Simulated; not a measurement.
# B10Pb: from a guess to a relaxed structure, part 2 of 4

Aim: relax a trial structure of B10Pb and see where it ends.

DFT PBE, scalar-relativistic, plane waves, PAW.

## 3. A loose first relaxation

Contents of input.yaml:

```yaml
crystal:
  lattice:
    - [4.47511194, 0.0, 0.0]
    - [-2.23755597, 3.87556063, 0.0]
    - [0.0, 0.0, 6.5189951]
  atoms:
    - { symbol: B, position: [0.83037873, 0.16962127, 0.0] }
    - { symbol: B, position: [0.83037873, 0.66075747, 0.0] }
    - { symbol: B, position: [0.33924253, 0.16962127, 0.0] }
    - { symbol: B, position: [0.16962127, 0.83037873, 0.0] }
    - { symbol: B, position: [0.16962127, 0.33924253, 0.0] }
    - { symbol: B, position: [0.66075747, 0.83037873, 0.0] }
    - { symbol: B, position: [0.33333333, 0.66666667, 0.2583185] }
    - { symbol: B, position: [0.33333333, 0.66666667, 0.7416815] }
    - { symbol: B, position: [0.66666667, 0.33333333, 0.7416815] }
    - { symbol: B, position: [0.66666667, 0.33333333, 0.2583185] }
    - { symbol: Pb, position: [0.0, 0.0, 0.5] }
basis:
  ecutwfc: 420
kpoints:
  mp_grid: { grid: [6, 6, 4] }
hamiltonian:
  xc: pbe
scf:
  occupations: { method: gaussian, width: 0.1 }
  lower_state_search: "off"
output:
  forces: true
  stress: true
  eigenvalues: true
relax:
  adjacent_minimum: "off"
  f_tol: 0.04
  max_steps: 70
  cell: { stress_tol: 0.4 }
```

Command:

```console
> dft run input.yaml --threads 1 --pin off --max-ram 2560MiB --backend cpu --events-out ev --progress --plain --runs-dir out
```

What it wrote:

```text
Warning: RAYON_NUM_THREADS=1 ignored (pool sized by the plan → 1); use --threads N
Engine: dft, aarch64-unknown-linux-gnu
Pseudopotentials: kind: paw
Pseudopotential: B, paw, valence charge 3, recommended cutoff 420 eV (normal), B.paw
Pseudopotential: Pb, paw, valence charge 14, recommended cutoff 420 eV (normal), Pb.paw
Functional definition: PBE
  parameter kappa = 0.804
  parameter beta = 0.06672455060314922
  exchange = pbe_x(kappa = kappa, mu = beta*pi^2/3)
  correlation = pbe_c(beta = beta)
Crystal: 11 atoms, lattice volume = 113.063 Å³
Basis set: ecut = 420 eV, 2211 PW (Γ), exchange–correlation on 60×60×90 points (8 copies of the dense FFT grid, shifted against one another)
Bands: 33, of which v1, the nominal top of the filled ones, is band 22 counted from 1 (21 counted from 0)
Symmetry: 24 space group operations
Space group: P6/mmm (ITA 191), of the structure as read, at distance tolerance 4.8e-5 Å
k-points: 21 of 144
Non-local potential: B, projectors of the file, l = 0: 2, l = 1: 2, l = 2: 1
Non-local potential: Pb, projectors of the file, l = 0: 2, l = 1: 2, l = 2: 2, l = 3: 2
PAW form: soft (Blöchl's): semilocal exchange-correlation on the pseudo side does not see the compensation charge
PAW one-centre angular grid: B, 110 points (default); XC on 64 Gauss nodes
PAW one-centre angular grid: Pb, 590 points (default); XC on 64 Gauss nodes
Initial density: superposition of atomic densities (neutral atoms: chi_scale 0, normalization atom), corrected by the library's trained network
Initial wavefunctions: pseudopotential atomic-orbital guess
Functional: x = pbe(κ = 0.804, μ = 0.2195149727645171), c = pbe(β = 0.06672455060314922)
SCF iter   1: F=—  HF=-13437.610371 eV  |F-HF|=—  |Δ(HF+E_count)|=         —  Δρ=8.01e-3  dr2=6.38e-2  ethr=1.77e-3  ⟨swp⟩=6.3  Hψ=3690  notcnv=0
preconditioner: auto → Kerker (q_TF=auto, 2.331 Å⁻¹)  [metal: Δε(μ)=0.034 eV  Ē_g=10.979 eV  σ=0.100 eV  W_gap=0.19  n_scr=22 (ndim 8)  ℏωp=23.2 eV  f_vac=0.000  D(μ)=2.12/eV (n_scr^D=8)]
SCF iter   2: F=—  HF=-13437.600623 eV  |F-HF|=—  |Δ(HF+E_count)|=   9.75e-3  Δρ=4.38e-3  dr2=1.95e-2  ethr=1.45e-4  ⟨swp⟩=1.0  Hψ=861  notcnv=0  defer=1
SCF iter   3: F=—  HF=-13437.598447 eV  |F-HF|=—  |Δ(HF+E_count)|=   2.18e-3  Δρ=5.14e-4  dr2=3.90e-4  ethr=4.43e-5  ⟨swp⟩=2.1  Hψ=947  notcnv=0  defer=1
SCF iter   4: F=—  HF=-13437.598460 eV  |F-HF|=—  |Δ(HF+E_count)|=   1.33e-5  Δρ=1.44e-4  dr2=5.28e-5  ethr=8.87e-7  ⟨swp⟩=2.2  Hψ=1057  notcnv=0  defer=1
SCF iter   5: F=—  HF=-13437.598509 eV  |F-HF|=—  |Δ(HF+E_count)|=   4.91e-5  Δρ=2.91e-5  dr2=2.79e-6  ethr=1.20e-7  ⟨swp⟩=2.2  Hψ=799  notcnv=0  defer=1
SCF iter   6: F=—  HF=-13437.598509 eV  |F-HF|=—  |Δ(HF+E_count)|=   1.78e-7  Δρ=8.41e-6  dr2=1.10e-7  ethr=6.35e-9  ⟨swp⟩=2.1  Hψ=867  notcnv=0  defer=1
SCF iter   7: F=-13437.598509 eV  HF=-13437.598509 eV  |F-HF|=3.76e-9  |Δ(HF+E_count)|=   8.71e-9  Δρ=2.44e-6  dr2=1.25e-8  ethr=2.27e-10  ⟨swp⟩=9.5  Hψ=2963  notcnv=0
SCF 1 converged in 7 iterations: F = -13437.598509 eV  dr2 = 1.25e-8
relax step   1: F+E_penalty+E_count = -13437.59850903 eV  Δ(F+E_penalty+E_count) = +0.000e0 eV  max|allowed force component| = 1.499e1 eV/Å  Δτ_max = 0.0000 Å  P = +44.517 GPa  Ω = 113.063 Å³  (7 SCF iters, dr2 threshold 1.00e-7 eV, accepted)
Crystal: 11 atoms, lattice volume = 123.789 Å³
Basis set: ecut = 420 eV, 2453 PW (Γ), exchange–correlation on 60×60×90 points (8 copies of the dense FFT grid, shifted against one another)
Initial density: handed on by an earlier stage of this run
Initial wavefunctions: those handed on with the density
SCF iter   1: F=—  HF=-13449.701445 eV  |F-HF|=—  |Δ(HF+E_count)|=         —  Δρ=7.42e-2  dr2=1.60e1  ethr=3.10e-3  ⟨swp⟩=9.0  Hψ=3534  notcnv=0
preconditioner: auto → Kerker (q_TF=auto, 2.296 Å⁻¹)  [metal: Δε(μ)=0.013 eV  Ē_g=10.750 eV  σ=0.100 eV  W_gap=0.07  n_scr=22 (ndim 8)  ℏωp=22.1 eV  f_vac=0.000  D(μ)=8.67/eV (n_scr^D=96)]
SCF iter   2: F=—  HF=-13447.896078 eV  |F-HF|=—  |Δ(HF+E_count)|=    1.81e0  Δρ=3.79e-2  dr2=5.34e0  ethr=3.10e-3  ⟨swp⟩=2.0  Hψ=1291  notcnv=0  defer=38
SCF iter   3: F=—  HF=-13446.960957 eV  |F-HF|=—  |Δ(HF+E_count)|=   9.35e-1  Δρ=1.31e-2  dr2=1.18e0  ethr=3.10e-3  ⟨swp⟩=2.2  Hψ=1179  notcnv=0  defer=46
SCF iter   4: F=—  HF=-13446.830736 eV  |F-HF|=—  |Δ(HF+E_count)|=   1.30e-1  Δρ=5.02e-3  dr2=6.17e-2  ethr=2.68e-3  ⟨swp⟩=1.8  Hψ=898  notcnv=0  defer=45
SCF iter   5: F=—  HF=-13446.817866 eV  |F-HF|=—  |Δ(HF+E_count)|=   1.29e-2  Δρ=1.68e-3  dr2=8.72e-3  ethr=1.40e-4  ⟨swp⟩=2.3  Hψ=981  notcnv=0  defer=56
SCF iter   6: F=—  HF=-13446.816533 eV  |F-HF|=—  |Δ(HF+E_count)|=   1.33e-3  Δρ=6.18e-4  dr2=5.97e-4  ethr=1.98e-5  ⟨swp⟩=2.0  Hψ=850  notcnv=0  defer=56
SCF iter   7: F=—  HF=-13446.816456 eV  |F-HF|=—  |Δ(HF+E_count)|=   7.76e-5  Δρ=2.78e-4  dr2=1.73e-4  ethr=1.36e-6  ⟨swp⟩=1.5  Hψ=839  notcnv=0  defer=56
SCF iter   8: F=—  HF=-13446.816420 eV  |F-HF|=—  |Δ(HF+E_count)|=   3.59e-5  Δρ=7.68e-5  dr2=1.77e-5  ethr=3.93e-7  ⟨swp⟩=2.5  Hψ=997  notcnv=0  defer=56
SCF iter   9: F=—  HF=-13446.816417 eV  |F-HF|=—  |Δ(HF+E_count)|=   3.31e-6  Δρ=2.25e-5  dr2=1.57e-6  ethr=4.02e-8  ⟨swp⟩=1.6  Hψ=707  notcnv=0  defer=56
SCF iter  10: F=-13446.816416 eV  HF=-13446.816416 eV  |F-HF|=8.03e-8  |Δ(HF+E_count)|=   3.03e-7  Δρ=5.80e-6  dr2=9.50e-8  ethr=2.50e-9  ⟨swp⟩=10.8  Hψ=3304  notcnv=0
SCF 2 converged in 10 iterations: F = -13446.816416 eV  dr2 = 9.50e-8
relax step   2: F+E_penalty+E_count = -13446.81641626 eV  Δ(F+E_penalty+E_count) = -9.218e0 eV  max|allowed force component| = 6.017e0 eV/Å  Δτ_max = 0.1119 Å  P = +11.006 GPa  Ω = 123.789 Å³  energy of the carried Pulay correction = -1.222e-2 eV  (10 SCF iters, dr2 threshold 1.10e-6 eV, accepted)
Crystal: 11 atoms, lattice volume = 118.198 Å³
Basis set: ecut = 420 eV, 2307 PW (Γ), exchange–correlation on 60×60×90 points (8 copies of the dense FFT grid, shifted against one another)
SCF iter   1: F=—  HF=-13450.058843 eV  |F-HF|=—  |Δ(HF+E_count)|=         —  Δρ=3.19e-2  dr2=1.65e0  ethr=3.10e-3  ⟨swp⟩=9.0  Hψ=3435  notcnv=0  defer=6
preconditioner: auto → Resta (q_TF=auto, 2.314 Å⁻¹)  ε∞=5.1  [insulator: Δε(μ)=0.140 eV  Ē_g=11.138 eV  σ=0.100 eV  W_gap=0.66  n_scr=22 (ndim 8)  ℏωp=22.7 eV  f_vac=0.000  D(μ)=4.24/eV (n_scr^D=34)  ε∞_Penn≈5.1]
SCF iter   2: F=—  HF=-13449.636164 eV  |F-HF|=—  |Δ(HF+E_count)|=   4.23e-1  Δρ=1.36e-2  dr2=2.62e-1  ethr=3.10e-3  ⟨swp⟩=2.0  Hψ=1042  notcnv=0  defer=42
preconditioner: auto → Kerker (q_TF=auto, 2.314 Å⁻¹)  [metal: Δε(μ)=0.034 eV  Ē_g=11.179 eV  σ=0.100 eV  W_gap=0.19  n_scr=22 (ndim 8)  ℏωp=22.7 eV  f_vac=0.000  D(μ)=4.41/eV (n_scr^D=34)]
SCF iter   3: F=—  HF=-13449.556976 eV  |F-HF|=—  |Δ(HF+E_count)|=   7.92e-2  Δρ=1.36e-3  dr2=2.55e-3  ethr=5.96e-4  ⟨swp⟩=2.0  Hψ=1117  notcnv=0  defer=56
SCF iter   4: F=—  HF=-13449.556796 eV  |F-HF|=—  |Δ(HF+E_count)|=   1.80e-4  Δρ=4.52e-4  dr2=7.18e-4  ethr=5.79e-6  ⟨swp⟩=1.8  Hψ=840  notcnv=0  defer=56
SCF iter   5: F=—  HF=-13449.556708 eV  |F-HF|=—  |Δ(HF+E_count)|=   8.86e-5  Δρ=1.11e-4  dr2=8.81e-5  ethr=1.63e-6  ⟨swp⟩=2.1  Hψ=797  notcnv=0  defer=56
SCF iter   6: F=—  HF=-13449.556692 eV  |F-HF|=—  |Δ(HF+E_count)|=   1.52e-5  Δρ=3.62e-5  dr2=8.21e-6  ethr=2.00e-7  ⟨swp⟩=2.1  Hψ=753  notcnv=0  defer=56
SCF iter   7: F=-13449.556690 eV  HF=-13449.556691 eV  |F-HF|=7.39e-7  |Δ(HF+E_count)|=   1.40e-6  Δρ=1.38e-5  dr2=8.76e-7  ethr=2.50e-9  ⟨swp⟩=11.2  Hψ=3582  notcnv=0
SCF 3 converged in 7 iterations: F = -13449.556690 eV  dr2 = 8.76e-7
relax step   3: F+E_penalty+E_count = -13449.55669026 eV  Δ(F+E_penalty+E_count) = -2.740e0 eV  max|allowed force component| = 2.164e0 eV/Å  Δτ_max = 0.1005 Å  P = +5.136 GPa  Ω = 118.198 Å³  energy of the carried Pulay correction = -5.991e-3 eV  (7 SCF iters, dr2 threshold 1.10e-6 eV, accepted)
[... from here on, the SCF cycles and remarks between the steps are left out ...]
relax step   4: F+E_penalty+E_count = -13449.93342418 eV  Δ(F+E_penalty+E_count) = -3.767e-1 eV  max|allowed force component| = 3.389e-1 eV/Å  Δτ_max = 0.0559 Å  P = +4.657 GPa  Ω = 114.927 Å³  energy of the carried Pulay correction = -2.207e-3 eV  (6 SCF iters, dr2 threshold 1.10e-6 eV, accepted)
relax step   5: F+E_penalty+E_count = -13450.04633090 eV  Δ(F+E_penalty+E_count) = -1.129e-1 eV  max|allowed force component| = 2.835e-1 eV/Å  Δτ_max = 0.0494 Å  P = +2.625 GPa  Ω = 114.266 Å³  energy of the carried Pulay correction = -1.428e-3 eV  (5 SCF iters, dr2 threshold 1.10e-6 eV, accepted)
relax step   6: F+E_penalty+E_count = -13450.47712076 eV  Δ(F+E_penalty+E_count) = -4.308e-1 eV  max|allowed force component| = 7.069e-1 eV/Å  Δτ_max = 0.0973 Å  P = +2.211 GPa  Ω = 109.909 Å³  energy of the carried Pulay correction = +3.816e-3 eV  (6 SCF iters, dr2 threshold 1.10e-6 eV, accepted)
relax step   7: F+E_penalty+E_count = -13451.49354831 eV  Δ(F+E_penalty+E_count) = -1.016e0 eV  max|allowed force component| = 1.085e0 eV/Å  Δτ_max = 0.1022 Å  P = +0.241 GPa  Ω = 105.988 Å³  energy of the carried Pulay correction = +8.713e-3 eV  (6 SCF iters, dr2 threshold 1.10e-6 eV, accepted)
relax step   8: F+E_penalty+E_count = -13453.27524954 eV  Δ(F+E_penalty+E_count) = -1.782e0 eV  max|allowed force component| = 1.471e0 eV/Å  Δτ_max = 0.0834 Å  P = +0.281 GPa  Ω = 102.187 Å³  energy of the carried Pulay correction = +1.363e-2 eV  (6 SCF iters, dr2 threshold 1.10e-6 eV, accepted)
relax step   9: F+E_penalty+E_count = -13455.37441455 eV  Δ(F+E_penalty+E_count) = -2.099e0 eV  max|allowed force component| = 9.446e-1 eV/Å  Δτ_max = 0.0676 Å  P = +4.535 GPa  Ω = 98.366 Å³  energy of the carried Pulay correction = +1.876e-2 eV  (6 SCF iters, dr2 threshold 1.10e-6 eV, accepted)
relax step  10: F+E_penalty+E_count = -13456.25206788 eV  Δ(F+E_penalty+E_count) = -8.777e-1 eV  max|allowed force component| = 9.931e-1 eV/Å  Δτ_max = 0.0442 Å  P = +12.789 GPa  Ω = 95.660 Å³  energy of the carried Pulay correction = +2.250e-2 eV  (6 SCF iters, dr2 threshold 1.10e-6 eV, accepted)
relax step  11: F+E_penalty+E_count = -13456.63830772 eV  Δ(F+E_penalty+E_count) = -3.862e-1 eV  max|allowed force component| = 5.655e-1 eV/Å  Δτ_max = 0.0319 Å  P = +1.293 GPa  Ω = 102.480 Å³  energy of the carried Pulay correction = +1.325e-2 eV  (6 SCF iters, dr2 threshold 1.10e-6 eV, accepted)
relax step  12: F+E_penalty+E_count = -13456.67747837 eV  Δ(F+E_penalty+E_count) = -3.917e-2 eV  max|allowed force component| = 4.246e-1 eV/Å  Δτ_max = 0.0369 Å  P = -0.739 GPa  Ω = 104.883 Å³  energy of the carried Pulay correction = +1.013e-2 eV  (6 SCF iters, dr2 threshold 1.10e-6 eV, accepted)
relax step  13: F+E_penalty+E_count = -13456.69812205 eV  Δ(F+E_penalty+E_count) = -2.064e-2 eV  max|allowed force component| = 2.276e-1 eV/Å  Δτ_max = 0.0117 Å  P = +0.714 GPa  Ω = 103.184 Å³  energy of the carried Pulay correction = +1.233e-2 eV  (6 SCF iters, dr2 threshold 1.10e-6 eV, accepted)
relax step  14: F+E_penalty+E_count = -13456.70084634 eV  Δ(F+E_penalty+E_count) = -2.724e-3 eV  max|allowed force component| = 8.151e-3 eV/Å  Δτ_max = 0.0057 Å  P = -0.101 GPa  Ω = 103.769 Å³  energy of the carried Pulay correction = +1.156e-2 eV  (5 SCF iters, dr2 threshold 1.10e-6 eV, accepted)
relax step  15: F+E_penalty+E_count = -13456.82712960 eV  Δ(F+E_penalty+E_count) = -1.263e-1 eV  max|allowed force component| = 1.746e-2 eV/Å  Δτ_max = 0.0000 Å  P = +0.862 GPa  Ω = 103.769 Å³  stress off target by 1.44e0 GPa  SCF on the basis re-selected at this cell (its energy is not comparable with the rows above)  (5 SCF iters)
relax step  16: F+E_penalty+E_count = -13456.83364575 eV  Δ(F+E_penalty+E_count) = -6.516e-3 eV  max|allowed force component| = 4.855e-2 eV/Å  Δτ_max = 0.0044 Å  P = +0.242 GPa  Ω = 104.639 Å³  energy of the carried Pulay correction = -1.110e-3 eV  (5 SCF iters, dr2 threshold 1.10e-6 eV, accepted)
relax step  17: F+E_penalty+E_count = -13456.83361042 eV  Δ(F+E_penalty+E_count) = +3.533e-5 eV  max|allowed force component| = 2.625e-2 eV/Å  Δτ_max = 0.0050 Å  P = -0.132 GPa  Ω = 105.226 Å³  energy of the carried Pulay correction = -1.867e-3 eV  (5 SCF iters, dr2 threshold 1.47e-7 eV, accepted)
iter 1 solved again at ethr=4.46e-8 eV; its pass at ethr=3.10e-3 eV (dr2=1.96e-5 eV) is discarded
SCF iter   1: F=—  HF=-13456.835733 eV  |F-HF|=—  |Δ(HF+E_count)|=         —  Δρ=4.50e-5  dr2=2.41e-7  ethr=4.46e-8  ⟨swp⟩=3.1  Hψ=5669  notcnv=0
preconditioner: auto → Kerker (q_TF=auto, 2.359 Å⁻¹)  [metal: Δε(μ)=0.011 eV  Ē_g=12.298 eV  σ=0.100 eV  W_gap=0.06  n_scr=20 (ndim 8)  ℏωp=24.0 eV  f_vac=0.000  D(μ)=3.90/eV (n_scr^D=26)]
SCF iter   2: F=—  HF=-13456.835738 eV  |F-HF|=—  |Δ(HF+E_count)|=   5.68e-6  Δρ=2.43e-5  dr2=7.23e-8  ethr=5.47e-10  ⟨swp⟩=2.4  Hψ=1091  notcnv=0
SCF iter   3: F=-13456.835739 eV  HF=-13456.835739 eV  |F-HF|=3.57e-10  |Δ(HF+E_count)|=   6.10e-7  Δρ=1.34e-6  dr2=1.28e-9  ethr=1.60e-11  ⟨swp⟩=6.5  Hψ=3445  notcnv=0
SCF 18 converged in 3 iterations: F = -13456.835739 eV  dr2 = 1.28e-9
relax step  18: F+E_penalty+E_count = -13456.83573910 eV  Δ(F+E_penalty+E_count) = -2.129e-3 eV  max|allowed force component| = 2.635e-2 eV/Å  Δτ_max = 0.0000 Å  P = -0.110 GPa  Ω = 105.226 Å³  stress off target by 1.10e-1 GPa  SCF on the basis re-selected at this cell (its energy is not comparable with the rows above)  (3 SCF iters)
basis re-selected at this cell: Δ(F+E_penalty+E_count) = -2.129e-3 eV, ΔP = +0.022 GPa vs the last step (what re-selecting the basis moved, of the pressure what is left beyond the Pulay correction that the steps carried, after the strain that the cell walked since its last selection, with what the two solves' SCF thresholds leave and, on support functions, any second-order correction that the steps lacked; it is no measure of the basis error at this ecutwfc). This SCF's stress stands 1.10e-1 GPa from its target on what of the cell is left free (relax.cell.stress_tol is 4.00e-1 GPa) and its largest allowed force component is 2.63e-2 eV/Å (relax.f_tol is 4.00e-2 eV/Å): within both
SCF converged after 3 iterations
Free energy (F): -13456.835739 eV
Harris-Foulkes:  -13456.835739 eV  (|F-HF|=3.57e-10)
Internal energy: -13456.816250 eV  (E = F + TS)
E sigma→0 (E₀):  -13456.825994 eV
Entropy (-TS):   -0.019489 eV (-1.772 meV/atom)
Fermi energy:    9.352881 eV
--- Per-component energies (eV) ---
  E_band       = 48.956449
  E_kinetic    = 756.592666
  E_local      = -1246.603483  (includes V_loc(G=0)·N_el)
  E_nonlocal   = 471.827920
  E_hartree    = 465.499087
  E_xc         = -537.568242
  E_vxc        = -507.710040  (∫ρ·V_xc dr)
  E_paw        = -11188.347215  (= ΣΔE_a)
  E_vpaw       = -356.147995  (= ΣTr[D̂ρ^β])
  E_aug_tail   = 0.000022  (compensation charges beyond the density's cutoff)
  E_ewald      = -2178.217005
  E_smearing   = -0.019489  (= −TS)
  E_closure    = 0.000000  (closes the sum)
  Σ components = -13456.835739   (vs F -13456.835739, Δ=0.00e0)
--- Forces (eV/Å), atoms counted from 1 ---
  atom   1  B      0.01614614    -0.00932198     0.00000000
  atom   2  B      0.00000000     0.01864396     0.00000000
  atom   3  B     -0.01614614    -0.00932198    -0.00000000
  atom   4  B     -0.01614614     0.00932198    -0.00000000
  atom   5  B      0.00000000    -0.01864396    -0.00000000
  atom   6  B      0.01614614     0.00932198     0.00000000
  atom   7  B      0.00000000     0.00000000     0.02634795
  atom   8  B     -0.00000000     0.00000000    -0.02634795
  atom   9  B     -0.00000000    -0.00000000    -0.02634795
  atom  10  B     -0.00000000    -0.00000000     0.02634795
  atom  11  Pb     0.00000000    -0.00000000     0.00000000
  max |Σ_I F_I| component: 4.39e-17 eV/Å
--- Stress (GPa, compression-positive) ---
       -0.110496       0.000000       0.000000
       -0.000000      -0.110496       0.000000
        0.000000       0.000000      -0.108289
  P = ⅓ Tr σ = -0.1098 GPa (-1.098 kbar)
--- Band table (eV; the first three rows and the last of 21) ---
  k-point 0: bands = ["-7.3927", "-7.3576", "-7.3576", "-7.3332", "-7.3332", "-5.4557", "-2.2310", "0.1209", "1.1808", "1.1808", "1.5644", "2.6382", "2.6382", "3.0831", "4.3250", "4.7479", "6.4454", "8.4233", "8.4233", "8.7421", "8.7421", "9.1693", "9.1693", "10.2399", "10.2399", "11.0043", "11.3242", "12.6463", "12.6463", "16.0408", "16.0408", "18.1071", "18.1670"]
  k-point 1: bands = ["-7.3724", "-7.3724", "-7.3637", "-7.3308", "-7.3308", "-5.2373", "-2.1362", "-0.9290", "1.3454", "1.3454", "1.7061", "2.8962", "3.0085", "3.0085", "4.7492", "5.0624", "6.5350", "6.8470", "6.8470", "7.0382", "7.0382", "10.0491", "10.0491", "11.0307", "12.4888", "12.4888", "12.9634", "13.9455", "13.9455", "16.0459", "16.0459", "16.5897", "16.6333"]
  k-point 2: bands = ["-7.3872", "-7.3872", "-7.3351", "-7.3283", "-7.3283", "-4.9544", "-2.0305", "-1.7757", "1.5401", "1.5401", "2.2520", "2.4083", "3.5709", "3.5709", "3.5754", "5.8521", "5.8521", "5.9480", "5.9480", "6.2323", "7.6262", "10.4822", "10.4822", "11.0573", "13.8497", "14.4004", "14.4004", "14.5418", "14.5418", "15.2482", "16.0628", "16.0628", "16.5309"]
  k-point 20: bands = ["-7.4041", "-7.4041", "-7.3281", "-7.3259", "-7.3259", "-3.7628", "-3.7628", "-0.4043", "0.3110", "0.3110", "0.3657", "3.2406", "3.2406", "4.0564", "6.3871", "6.3871", "7.0776", "7.0776", "7.1941", "7.8031", "7.8031", "9.1930", "9.3462", "10.1581", "10.1581", "12.0054", "13.8281", "13.8281", "14.0770", "15.1997", "15.2873", "15.2873", "16.2799"]
--- Relaxed structure (16 steps of the walk, 16 accepted, 2 SCFs on fresh bases) ---
  F+E_penalty+E_count = -13456.83573910 eV   max|allowed force component| = 2.635e-2 eV/Å   (the final SCF, on the basis selected at the relaxed cell)
  cell:  # Å, volume = 105.2255 Å³
    - [5.265071446653861, 2.376530695017493e-34, -1.0100255453824349e-32]
    - [-2.6325357233269306, 4.559685625542328, -1.083702442340079e-17]
    - [-1.5405655787307812e-32, -1.8228719895410604e-17, 4.383105247687804]
  atoms:
    - { symbol: B, position: [0.790599147610899, 0.20940085238910108, 6.129817703931351e-19] }
    - { symbol: B, position: [0.7905991476108989, 0.5811982952217976, -6.998055416172437e-19] }
    - { symbol: B, position: [0.41880170477820233, 0.20940085238910108, 6.129817703931347e-19] }
    - { symbol: B, position: [0.20940085238910117, 0.7905991476108989, -2.6220977094711732e-19] }
    - { symbol: B, position: [0.20940085238910114, 0.41880170477820233, 1.0505775410632614e-18] }
    - { symbol: B, position: [0.5811982952217976, 0.7905991476108989, -2.6220977094711655e-19] }
    - { symbol: B, position: [0.3333333333333333, 0.6666666666666666, 0.31642907314060165] }
    - { symbol: B, position: [0.3333333333333333, 0.6666666666666666, 0.6835709268593981] }
    - { symbol: B, position: [0.6666666666666666, 0.3333333333333333, 0.6835709268593981] }
    - { symbol: B, position: [0.6666666666666666, 0.3333333333333333, 0.31642907314060165] }
    - { symbol: Pb, position: [1.1594714121549561e-18, 7.551758630868033e-19, 0.5] }
```

Wall time 3.5 min (1 thread of Arm Neoverse N1, shared host); peak memory 0.39 GiB.

The steps of the relaxation:

```
step  energy from step 1 (eV/cell)  largest force component (eV/Å)  pressure (GPa)  volume (Å³)
   1                        0.0000                         14.9930           44.52       113.06
   2                       -9.2179                          6.0174           11.01       123.79
   3                      -11.9582                          2.1641            5.14       118.20
   4                      -12.3349                          0.3389            4.66       114.93
   5                      -12.4478                          0.2835            2.62       114.27
   6                      -12.8786                          0.7069            2.21       109.91
   7                      -13.8950                          1.0845            0.24       105.99
   8                      -15.6767                          1.4706            0.28       102.19
   9                      -17.7759                          0.9446            4.54        98.37
  10                      -18.6536                          0.9931           12.79        95.66
  11                      -19.0398                          0.5655            1.29       102.48
  12                      -19.0790                          0.4246           -0.74       104.88
  13                      -19.0996                          0.2276            0.71       103.18
  14                      -19.1023                          0.0082           -0.10       103.77
  15                      -19.2286                          0.0175            0.86       103.77
  16                      -19.2351                          0.0486            0.24       104.64
  17                      -19.2351                          0.0262           -0.13       105.23
  18                      -19.2372                          0.0263           -0.11       105.23
```

Step 1 is the start. Steps 15, 18 each repeat the geometry before them on a plane-wave basis chosen anew, so the energy can jump there without any move.

|  | before | after | change |
| --- | --- | --- | --- |
| a (Å) | 4.475 | 5.265 | +17.7 % |
| b (Å) | 4.475 | 5.265 | +17.7 % |
| c (Å) | 6.519 | 4.383 | -32.8 % |
| volume (Å³/atom) | 10.28 | 9.57 | -6.9 % |
| shortest distance (Å) | 1.315 | 1.609 | +22.4 % |
| space group (0.01 Å) | P6/mmm | P6/mmm | same |

The run keeps the 24 symmetry operations of the start, so it could not have lowered the symmetry.

(Part 2 of 4 ends here.)
